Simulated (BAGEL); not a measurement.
# CH2GaNO (GaH2(NCO)): RI-MP2/cc-pVDZ (density fitting with qzvpp-jkfit)

What is the energy change on altering one bond length of CH2GaNO (GaH2(NCO)) at RI-MP2/cc-pVDZ (density fitting with qzvpp-jkfit)? 

The calculation is run with BAGEL 1.2.2.

8 further runs of the same task are left out: 6 that didn't finish, 2 set aside as unsound or not needed.

### 1 The system as given

The species is CH2GaNO (6 atoms), meant as a singlet with charge 0. As SMILES, `[H][Ga]([H])[N]=C=O`. Geometry: a GFN2-xTB relaxation, a rough one for these elements and not checked as a minimum.

Bond lengths: Ga1–N4 1.821 Å, N4–C5 1.197 Å, C5–O6 1.155 Å, Ga1–H2 1.546 Å, Ga1–H3 1.545 Å. Angles: Ga1–N4–C5 178.4°, N4–C5–O6 179.9°, H2–Ga1–N4 116.8°, H3–Ga1–N4 116.6°, H2–Ga1–H3 126.6°.

### 2 A single-point energy at RI-MP2/cc-pVDZ (density fitting with qzvpp-jkfit)

File calc.json:

```json
{ "bagel": [

{
  "title": "molecule",
  "basis": "cc-pvdz.json",
  "df_basis": "qzvpp-jkfit",
  "angstrom": true,
  "geometry": [
    { "atom": "Ga", "xyz": [    0.634050,    1.100680,   -0.000710 ] },
    { "atom": "H", "xyz": [    2.176110,    1.007170,    0.048140 ] },
    { "atom": "H", "xyz": [   -0.210390,    2.394530,   -0.031980 ] },
    { "atom": "N", "xyz": [   -0.282780,   -0.472230,   -0.021410 ] },
    { "atom": "C", "xyz": [   -0.872970,   -1.513430,   -0.004830 ] },
    { "atom": "O", "xyz": [   -1.444020,   -2.516730,    0.010780 ] }
  ]
},
{
  "title": "hf"
},
{
  "title": "mp2",
  "ncore": 12
}

]}
```

The basis set cc-pVDZ is read from a file made from the Basis Set Exchange's data (not shown).

Run with:

```bash
$ BAGEL_NUM_THREADS=1 BAGEL calc.json > calc.out
```

What it wrote:

```text
* using 1 threads per process

  ===============================================================
  ===============================================================

  *** Geometry ***

  { "atom" : "Ga", "xyz" : [      1.198181,      2.079984,     -0.001342 ] },
  { "atom" : "H", "xyz" : [      4.112252,      1.903275,      0.090971 ] },
  { "atom" : "H", "xyz" : [     -0.397579,      4.525006,     -0.060433 ] },
  { "atom" : "N", "xyz" : [     -0.534377,     -0.892385,     -0.040459 ] },
  { "atom" : "C", "xyz" : [     -1.649674,     -2.859968,     -0.009127 ] },
  { "atom" : "O", "xyz" : [     -2.728802,     -4.755930,      0.020371 ] },

  Number of auxiliary basis functions:      531

  Since a DF basis is specified, we compute 2- and 3-index integrals:
    o Being stored without compression. Storage requirement is 0.027 GB

  Number of basis functions:       79
  Number of electrons      :       54

    * METHOD: MOLECULE                             0.29

  *** RHF ***

  === Nuclear Repulsion ===
   207.5974570680

      * DIIS with orbital gradients will be used.

  === RHF iteration (cc-pvdz.json) ===
      0      -2091.41578612          0.01567806           0.08
      1      -2091.54131910          0.01093075           0.08
      2      -2091.60197627          0.00132379           0.08
      3      -2091.60321895          0.00042751           0.07
      4      -2091.60332130          0.00008259           0.08
      5      -2091.60332625          0.00005273           0.07
      6      -2091.60332824          0.00001620           0.07
      7      -2091.60332871          0.00000602           0.07
      8      -2091.60332876          0.00000348           0.08
      9      -2091.60332879          0.00000125           0.07
     10      -2091.60332879          0.00000038           0.07
     11      -2091.60332879          0.00000017           0.08
     12      -2091.60332879          0.00000009           0.07
     13      -2091.60332879          0.00000002           0.07
     14      -2091.60332879          0.00000001           0.08
     15      -2091.60332879          0.00000001           0.07
    * SCF iteration converged.

    * Permanent dipole moment:
           (   -0.574319,    -0.989104,    -0.001949) a.u.

    * METHOD: HF                                   1.42

  *** RHF ***

  === Nuclear Repulsion ===
   207.5974570680

      * DIIS with orbital gradients will be used.

  === RHF iteration (cc-pvdz.json) ===
      0      -2091.60332879          0.00000000           0.07
    * SCF iteration converged.

    * Permanent dipole moment:
           (   -0.574318,    -0.989104,    -0.001949) a.u.

  === DF-MP2 calculation ===

    * freezing 12 orbitals
    * 3-index integral transformation done
    * assembly done

      MP2 correlation energy:   -0.5392259991      0.04

      MP2 total energy:       -2092.1425547882

    * METHOD: MP2                                  0.20

  ===============================================================
```

It took 2 s on 1 thread of Arm Neoverse V1, shared host; peak memory 0.13 GiB.

### 3 The distorted shape at the same level

File input.json:

```json
{ "bagel": [

{
  "title": "molecule",
  "basis": "cc-pvdz.json",
  "df_basis": "qzvpp-jkfit",
  "angstrom": true,
  "geometry": [
    { "atom": "Ga", "xyz": [       0.719700,       1.251161,      -0.003051 ] },
    { "atom": "H", "xyz": [       2.261760,       1.157651,       0.045799 ] },
    { "atom": "H", "xyz": [      -0.124740,       2.545011,      -0.034321 ] },
    { "atom": "N", "xyz": [      -0.197130,      -0.321749,      -0.023751 ] },
    { "atom": "C", "xyz": [      -0.787320,      -1.362949,      -0.007171 ] },
    { "atom": "O", "xyz": [      -1.444020,      -2.516730,       0.010780 ] }
  ]
},

{
  "title": "hf"
},

{
  "title": "mp2",
  "ncore": 12
}

]}
```

The basis set cc-pVDZ is read from a file made from the Basis Set Exchange's data (not shown).

Run with:

```bash
$ BAGEL_NUM_THREADS=1 BAGEL input.json > input.out
```

What it wrote:

```text
* using 1 threads per process

  ===============================================================
  ===============================================================

  *** Geometry ***

  { "atom" : "Ga", "xyz" : [      1.360036,      2.364352,     -0.005766 ] },
  { "atom" : "H", "xyz" : [      4.274107,      2.187643,      0.086548 ] },
  { "atom" : "H", "xyz" : [     -0.235724,      4.809374,     -0.064857 ] },
  { "atom" : "N", "xyz" : [     -0.372522,     -0.608017,     -0.044883 ] },
  { "atom" : "C", "xyz" : [     -1.487819,     -2.575600,     -0.013551 ] },
  { "atom" : "O", "xyz" : [     -2.728802,     -4.755930,      0.020371 ] },

  Number of auxiliary basis functions:      531

  Since a DF basis is specified, we compute 2- and 3-index integrals:
    o Being stored without compression. Storage requirement is 0.027 GB

  Number of basis functions:       79
  Number of electrons      :       54

    * METHOD: MOLECULE                             0.29

  *** RHF ***

  === Nuclear Repulsion ===
   202.5565975786

      * DIIS with orbital gradients will be used.

  === RHF iteration (cc-pvdz.json) ===
      0      -2091.35073297          0.01731724           0.08
      1      -2091.45838803          0.01407030           0.07
      2      -2091.55947737          0.00169159           0.08
      3      -2091.56105641          0.00084097           0.08
      4      -2091.56152645          0.00026205           0.08
      5      -2091.56156832          0.00004842           0.08
      6      -2091.56157173          0.00002501           0.08
      7      -2091.56157280          0.00000989           0.08
      8      -2091.56157292          0.00000570           0.08
      9      -2091.56157297          0.00000220           0.08
     10      -2091.56157298          0.00000120           0.08
     11      -2091.56157298          0.00000048           0.08
     12      -2091.56157298          0.00000013           0.07
     13      -2091.56157298          0.00000006           0.08
     14      -2091.56157298          0.00000002           0.08
     15      -2091.56157298          0.00000001           0.08
     16      -2091.56157298          0.00000000           0.08
    * SCF iteration converged.

    * Permanent dipole moment:
           (   -0.916067,    -1.587768,     0.004476) a.u.

    * METHOD: HF                                   1.52

  *** RHF ***

  === Nuclear Repulsion ===
   202.5565975786

      * DIIS with orbital gradients will be used.

  === RHF iteration (cc-pvdz.json) ===
      0      -2091.56157298          0.00000000           0.07
    * SCF iteration converged.

    * Permanent dipole moment:
           (   -0.916067,    -1.587767,     0.004476) a.u.

  === DF-MP2 calculation ===

    * freezing 12 orbitals
    * 3-index integral transformation done
    * assembly done

      MP2 correlation energy:   -0.5576047206      0.04

      MP2 total energy:       -2092.1191777031

    * METHOD: MP2                                  0.20

  ===============================================================
```

It took 2.1 s on 1 thread of Arm Neoverse V1, shared host; peak memory 0.13 GiB.

### 4 Results

At RI-MP2/cc-pVDZ (density fitting with qzvpp-jkfit), 12 core orbitals frozen:

| quantity | value |
| --- | --- |
| first shape: total energy | -2092.14255 Eh |
| first shape: correlation energy (12 core orbitals frozen) | -539.2 mEh |
| distorted shape: total energy | -2092.11918 Eh |
| distorted shape: correlation energy (12 core orbitals frozen) | -557.6 mEh |
| energy change with the C5–O6 bond stretched from 1.155 to 1.328 Å | 0.636 eV |

In words: With the C5–O6 bond stretched from 1.155 to 1.328 Å the energy rises by 0.64 eV (14.7 kcal/mol). The first shape isn't relaxed at this level, so the change isn't measured from a minimum.
